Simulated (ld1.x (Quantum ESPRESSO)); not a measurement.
**Pseudopotential generation for osmium: PAW, LDA (PW92)**

Aim: build the potential from the settings below, then test how well it stands in for the atom: other configurations, scattering, ghost states and the plane-wave cutoff that it needs.

The numbers are computed with ld1.x (Quantum ESPRESSO) 7.5 (LDA (PW92), scalar-relativistic, spin-unpolarised reference atom).

## 1. The atom and the settings

The settings as typed:

- element: osmium (Os, Z = 76)
- type: PAW
- frozen core: [Kr] 4d10 4f14
- valence charge: 16
- reference configuration: 5s2 5p6 5d6 6s2 6p0
- partial waves: 5s (bound): rcut 1.30, rcutus 1.55 bohr; 6s (bound): rcut 1.30, rcutus 1.55 bohr; 5p (bound): rcut 1.70, rcutus 1.85 bohr; 6p (bound, empty): rcut 1.70, rcutus 1.85 bohr; 5d (bound): rcut 1.85, rcutus 2.35 bohr; 5d channel at 0.35 Ry: rcut 1.85, rcutus 2.35 bohr
- local potential: all-electron potential smoothed inside 1.20 bohr (lloc = -1)
- core correction: Bessel-smoothed model core, default radius (core density twice the valence density)
- augmentation charge: BESSEL, radius 1.15 bohr

An earlier all-electron run gives the scale for the radii.

All-electron outer shells of the reference configuration (LDA (PW92), scalar-relativistic, ld1.x):

```json
{"shell": "4d", "level (eV)": "-272.72", "outermost node (bohr)": "0.21", "outermost maximum (bohr)": "0.44"}
{"shell": "5s", "level (eV)": "-91.84", "outermost node (bohr)": "0.51", "outermost maximum (bohr)": "0.91"}
{"shell": "4f", "level (eV)": "-52.29", "outermost node (bohr)": "–", "outermost maximum (bohr)": "0.40"}
{"shell": "5p", "level (eV)": "-51.05", "outermost node (bohr)": "0.55", "outermost maximum (bohr)": "1.03"}
{"shell": "5d", "level (eV)": "-6.46", "outermost node (bohr)": "0.60", "outermost maximum (bohr)": "1.36"}
{"shell": "6s", "level (eV)": "-6.38", "outermost node (bohr)": "1.20", "outermost maximum (bohr)": "2.48"}
{"shell": "6p", "level (eV)": "-1.39", "outermost node (bohr)": "1.43", "outermost maximum (bohr)": "3.51"}
```

## 2. Generating the potential

The input, Os.in:

```
 &input
   title='Os', zed=76., rel=1, dft='PW', iswitch=3,
   config='[Xe] 4f14 5d6 6s2 6p0',
   nld=3, rlderiv=2.55, eminld=-9.0, emaxld=5.0, deld=0.04
 /
 &inputp
   pseudotype=3, lpaw=.true., tm=.true., lloc=-1, rcloc=1.20,
   nlcc=.true., new_core_ps=.true.,
   which_augfun='BESSEL', rmatch_augfun=1.15,
   file_pseudopw='Os.UPF', file_wfcaegen='ae.wfc', file_wfcncgen='nc.wfc', file_beta='beta', file_chi='chi', file_wfcusgen='us.wfc'
 /
6
5S  1  0   2.00   0.00  1.30  1.55  0.0
6S  2  0   2.00   0.00  1.30  1.55  0.0
5P  2  1   6.00   0.00  1.70  1.85  0.0
6P  3  1   0.00   0.00  1.70  1.85  0.0
5D  3  2   6.00   0.00  1.85  2.35  0.0
5D  3  2   0.00   0.35  1.85  2.35  0.0
 &test
   configts(1)='5s2 5p6 5d6 6s2 6p0'
 /
```

Started as:

```console
$ ld1.x < Os.in > Os.out
```

Output in Os.out (without the banner and most projector matrices):

```text
     Program LD1 v.7.5
     --------------------------- All-electron run ----------------------------

     Os
     scalar relativistic calculation

     atomic number is 76.00
     dft =PW   lsd =0 sic =0 latt =0  beta=0.20 tr2=1.0E-14
     Exchange-correlation= PW
                           (   1   4   0   0   0   0   0)
     mesh =1275 r(mesh) =  98.91557 a.u. xmin = -7.00 dx = 0.01250
     1 Ry =  13.60569312 eV, c = 137.03599908

     n l     nl                  e(Ry)          e(Ha)          e(eV)
     1 0     1S 1( 2.00)     -5425.6566     -2712.8283    -73819.8188
     2 0     2S 1( 2.00)      -945.0196      -472.5098    -12857.6471
     2 1     2P 1( 6.00)      -823.1408      -411.5704    -11199.4012
     3 0     3S 1( 2.00)      -219.8873      -109.9436     -2991.7187
     3 1     3P 1( 6.00)      -184.1091       -92.0546     -2504.9323
     4 0     4S 1( 2.00)       -46.3538       -23.1769      -630.6758
     4 1     4P 1( 6.00)       -34.6153       -17.3076      -470.9645
     3 2     3D 1(10.00)      -144.0872       -72.0436     -1960.4056
     5 0     5S 1( 2.00)        -6.7499        -3.3750       -91.8377
     5 1     5P 1( 6.00)        -3.7524        -1.8762       -51.0547
     4 2     4D 1(10.00)       -20.0447       -10.0223      -272.7214
     4 3     4F 1(14.00)        -3.8436        -1.9218       -52.2952
     5 2     5D 1( 6.00)        -0.4749        -0.2375        -6.4616
     6 0     6S 1( 2.00)        -0.4688        -0.2344        -6.3789
     6 1     6P 1( 0.00)        -0.1024        -0.0512        -1.3928

     final scf error:  6.4E-15 reached in  31 iterations

     Etot =  -34488.030948 Ry,  -17244.015474 Ha, -469233.565489 eV

     Ekin =   38225.054921 Ry,   19112.527460 Ha,  520078.366860 eV
     Encl =  -85499.507597 Ry,  -42749.753799 Ha,-1163280.062536 eV
     Eh   =   13443.101133 Ry,    6721.550566 Ha,  182902.708633 eV
     Exc  =    -656.679404 Ry,    -328.339702 Ha,   -8934.578446 eV

     normalization and overlap integrals

     s(1S/1S) =  1.000000  <r> =   0.0177  <r2> =    0.0004  r(max) =   0.0110
     s(2S/2S) =  1.000000  <r> =   0.0749  <r2> =    0.0066  r(max) =   0.0636
     s(2P/2P) =  1.000000  <r> =   0.0673  <r2> =    0.0055  r(max) =   0.0520
     s(3S/3S) =  1.000000  <r> =   0.1940  <r2> =    0.0431  r(max) =   0.1794
     s(3P/3P) =  1.000000  <r> =   0.1947  <r2> =    0.0439  r(max) =   0.1772
     s(4S/4S) =  1.000000  <r> =   0.4321  <r2> =    0.2107  r(max) =   0.4042
     s(4P/4P) =  1.000000  <r> =   0.4597  <r2> =    0.2404  r(max) =   0.4250
     s(3D/3D) =  1.000000  <r> =   0.1763  <r2> =    0.0364  r(max) =   0.1450
     s(5S/5S) =  1.000000  <r> =   1.0049  <r2> =    1.1342  r(max) =   0.9110
     s(5P/5P) =  1.000000  <r> =   1.1689  <r2> =    1.5487  r(max) =   1.0323
     s(4D/4D) =  1.000000  <r> =   0.4893  <r2> =    0.2771  r(max) =   0.4357
     s(4F/4F) =  1.000000  <r> =   0.5565  <r2> =    0.3822  r(max) =   0.4042
     s(5D/5D) =  1.000000  <r> =   1.8167  <r2> =    3.9959  r(max) =   1.3590
     s(6S/6S) =  1.000000  <r> =   2.9635  <r2> =   10.0486  r(max) =   2.4763
     s(6P/6P) =  1.000000  <r> =   4.5319  <r2> =   24.2427  r(max) =   3.5140

     ------------------------ End of All-electron run ------------------------

     --------------------- Generating PAW atomic setup --------------------

      Generating local potential from pseudized AE potential:
      Matching radius rcloc =   1.2000

      Local pseudo, rcloc= 1.214 Estimated cut-off energy=    17.01 Ry

      Computing core charge for nlcc:

       r > 0.80 : true rho core
      Core charge pseudized with two Bessel functions
      Integrated core pseudo-charge :  29.84
      Wfc-us  5S rcutus= 1.559  Estimated cut-off energy=    22.62 Ry
      Wfc-us  6S rcutus= 1.559  Estimated cut-off energy=    45.06 Ry
      Wfc-us  5P rcutus= 1.858  Estimated cut-off energy=    24.89 Ry
      Wfc-us  6P rcutus= 1.858  Estimated cut-off energy=    45.93 Ry
      Wfc-us  5D rcutus= 2.326  Estimated cut-off energy=    21.62 Ry
      Wfc-us  5D rcutus= 2.326  Estimated cut-off energy=    30.80 Ry

     Required augmentation: BESSEL   radius:    1.150000
     Suggested rho cutoff for augmentation:  74.40 Ry

     Estimated PAW energy = -812.967297 Ryd

     The PAW screened D coefficients
    23.55095    10.07178     0.00000     0.00000     0.00000     0.00000
    10.07178     4.24564     0.00000     0.00000     0.00000     0.00000
     0.00000     0.00000     2.62680     2.29436     0.00000     0.00000
     0.00000     0.00000     2.29436     1.10573     0.00000     0.00000
     0.00000     0.00000     0.00000     0.00000     0.02489     0.15183
     0.00000     0.00000     0.00000     0.00000     0.15183     0.17360

     The PAW descreened D coefficients (US)
     3.63969     0.83157     0.00000     0.00000     0.00000     0.00000
     0.83157    -0.00303     0.00000     0.00000     0.00000     0.00000
     0.00000     0.00000     5.26482    -1.20907     0.00000     0.00000
     0.00000     0.00000    -1.20907    -1.37687     0.00000     0.00000
     0.00000     0.00000     0.00000     0.00000     6.49578     3.96497
     0.00000     0.00000     0.00000     0.00000     3.96497     2.37686

     ------------------- End of pseudopotential generation -------------------

     [... the all-electron block is printed once more ...]


     Computing logarithmic derivative in   2.55496
     Computing logarithmic derivative in   2.55496
     Computing the partial wave expansion
     R is outside the sphere for l=    0 j= 0.00
     R is outside the sphere for l=    0 j= 0.00
     R is outside the sphere for l=    1 j= 0.00
     R is outside the sphere for l=    1 j= 0.00
     R is outside the sphere for l=    2 j= 0.00
     R is outside the sphere for l=    2 j= 0.00

     ---------------------- Testing the pseudopotential ----------------------

     Os
     scalar relativistic calculation

     atomic number is 76.00   valence charge is 16.00
     dft = SLA  PW   NOGX NOGC   lsd =0 sic =0 latt =0  beta=0.20 tr2=1.0E-14
     mesh =1275 r(mesh) =  98.91557 xmin = -7.00 dx = 0.01250

     n l     nl             e AE (Ry)        e PS (Ry)    De AE-PS (Ry)
     1 0     5S   1( 2.00)       -6.74995       -6.74961       -0.00034
     2 1     5P   1( 6.00)       -3.75245       -3.75221       -0.00024
     3 2     5D   1( 6.00)       -0.47492       -0.47485       -0.00008
     2 0     6S   1( 2.00)       -0.46884       -0.46882       -0.00002
     3 1     6P   1( 0.00)       -0.10237       -0.10238        0.00001

     eps = 6.5E-15  iter = 23

     Etot =  -34488.030948 Ry,  -17244.015474 Ha, -469233.565489 eV
     Etotps =  -812.967275 Ry,    -406.483637 Ha,  -11060.983259 eV

     Ekin =     329.528895 Ry,     164.764447 Ha,    4483.469019 eV
     Encl =    -634.998421 Ry,    -317.499210 Ha,   -8639.593649 eV
     Ehrt =     149.184078 Ry,      74.592039 Ha,    2029.752786 eV
     Ecxc =    -656.681827 Ry,    -328.340913 Ha,   -8934.611415 eV
     (Ecc =    -118.789096 Ry,     -59.394548 Ha,   -1616.207991 eV)

     ---------------------- End of pseudopotential test ----------------------
```

It took 4 s on 1 thread of Neoverse-V1, shared host. (Generation and the later configuration tests together.)

All-electron and pseudo partial waves u(r) = r·R(r), from the program's wave files:

| r (bohr) | 6p AE | 6p PS | 5d AE | 5d PS |
| --- | --- | --- | --- | --- |
| 0.118 | -0.0725 | -0.0253 | 0.2440 | 0.0012 |
| 0.235 | 0.0220 | -0.0945 | -0.1192 | 0.0095 |
| 0.353 | 0.1217 | -0.1922 | -0.3660 | 0.0310 |
| 0.470 | 0.0634 | -0.2944 | -0.2761 | 0.0693 |
| 0.588 | -0.0505 | -0.3797 | -0.0307 | 0.1265 |
| 0.705 | -0.1436 | -0.4288 | 0.2293 | 0.2001 |
| 0.822 | -0.1937 | -0.4334 | 0.4470 | 0.2865 |
| 0.940 | -0.2019 | -0.3940 | 0.6081 | 0.3804 |
| 1.058 | -0.1779 | -0.3201 | 0.7140 | 0.4737 |
| 1.175 | -0.1330 | -0.2271 | 0.7741 | 0.5583 |
| 1.292 | -0.0762 | -0.1292 | 0.8004 | 0.6285 |
| 1.410 | -0.0135 | -0.0371 | 0.8020 | 0.6799 |
| 1.528 | 0.0501 | 0.0429 | 0.7863 | 0.7095 |
| 1.645 | 0.1112 | 0.1101 | 0.7594 | 0.7175 |
| 1.763 | 0.1689 | 0.1689 | 0.7251 | 0.7066 |
| 1.880 | 0.2214 | 0.2214 | 0.6870 | 0.6812 |
| 1.998 | 0.2691 | 0.2691 | 0.6466 | 0.6459 |
| 2.115 | 0.3112 | 0.3112 | 0.6061 | 0.6064 |
| 2.232 | 0.3482 | 0.3482 | 0.5662 | 0.5663 |
| 2.350 | 0.3806 | 0.3806 | 0.5271 | 0.5271 |
| 2.468 | 0.4083 | 0.4083 | 0.4897 | 0.4897 |
| 2.585 | 0.4316 | 0.4316 | 0.4545 | 0.4545 |
| 2.702 | 0.4511 | 0.4511 | 0.4211 | 0.4211 |
| 2.820 | 0.4672 | 0.4672 | 0.3896 | 0.3896 |
| 2.938 | 0.4800 | 0.4800 | 0.3602 | 0.3602 |
| 3.055 | 0.4898 | 0.4898 | 0.3329 | 0.3329 |

(Part 1 of 2 ends here.)
